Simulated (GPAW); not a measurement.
The system is YAu2.

```
Y Au
1.0
     4.24998    0.00000    0.00000
     0.00000    4.24998    0.00000
     0.00000    0.00000    4.21099
Y Au
1 2
Direct
  0.00000 0.00000 0.00000
  0.00000 0.50000 0.50000
  0.50000 0.00000 0.50000
```

The cell was built by a generator and needn't be a form met in nature.

| Quantity | Value |
| --- | --- |
| Program | GPAW 26.7.0 |
| Task | relaxation of cell and atoms |
| Functional | RPBE |
| Potentials or basis | the program's PAW data sets (release 1.2.1) made for this functional |
| Cutoff | 600 eV |
| Basis | pw |
| k mesh | 6 × 6 × 6 |
| Occupations | fermi-dirac, width 0.05 eV |
| Spin | no spin polarisation |

At the start: pressure 2.6 GPa; volume 25.35 Å³/atom.

Where does the relaxation end?

Over 9 steps the energy falls by 8.4 meV/atom and the volume is 26.49 Å³/atom (+4.5 %); space group P4/mmm (No. 123, to 0.05 Å).

The path:
```tsv
step	energy change (eV)	largest force (eV/Å)	pressure (GPa)	volume (Å³)
1	0.0000	0.0000	2.59	76.06
2	-0.0067	0.0000	2.16	76.51
3	-0.0239	0.0000	0.10	78.94
4	-0.0242	0.0000	-0.03	79.11
5	-0.0245	0.0000	-0.17	79.33
6	-0.0249	0.0000	-0.29	79.56
7	-0.0252	0.0000	-0.27	79.66
8	-0.0252	0.0000	-0.12	79.57
9	-0.0251	0.0000	-0.02	79.48
```

Final structure:
```
CELL_PARAMETERS angstrom
4.35130 0.00000 0.00000
0.00000 4.35130 0.00000
0.00000 0.00000 4.19778
ATOMIC_POSITIONS crystal
Y 0.00000 0.00000 0.00000
Au 0.00000 0.50000 0.50000
Au 0.50000 0.00000 0.50000
```

Caveat: with these Cu and Au data sets, volumes or pressures lay over 1.5 % or 2 GPa off other programs in two to four cells of ten; the real-space grid changes only in steps as the cell moves.

Run time: the RPBE cell relaxation behind this (3 atoms in its input) took 4.4 min of wall time on one thread of Intel Xeon Platinum 8488C (Sapphire Rapids). The host was shared with other jobs.
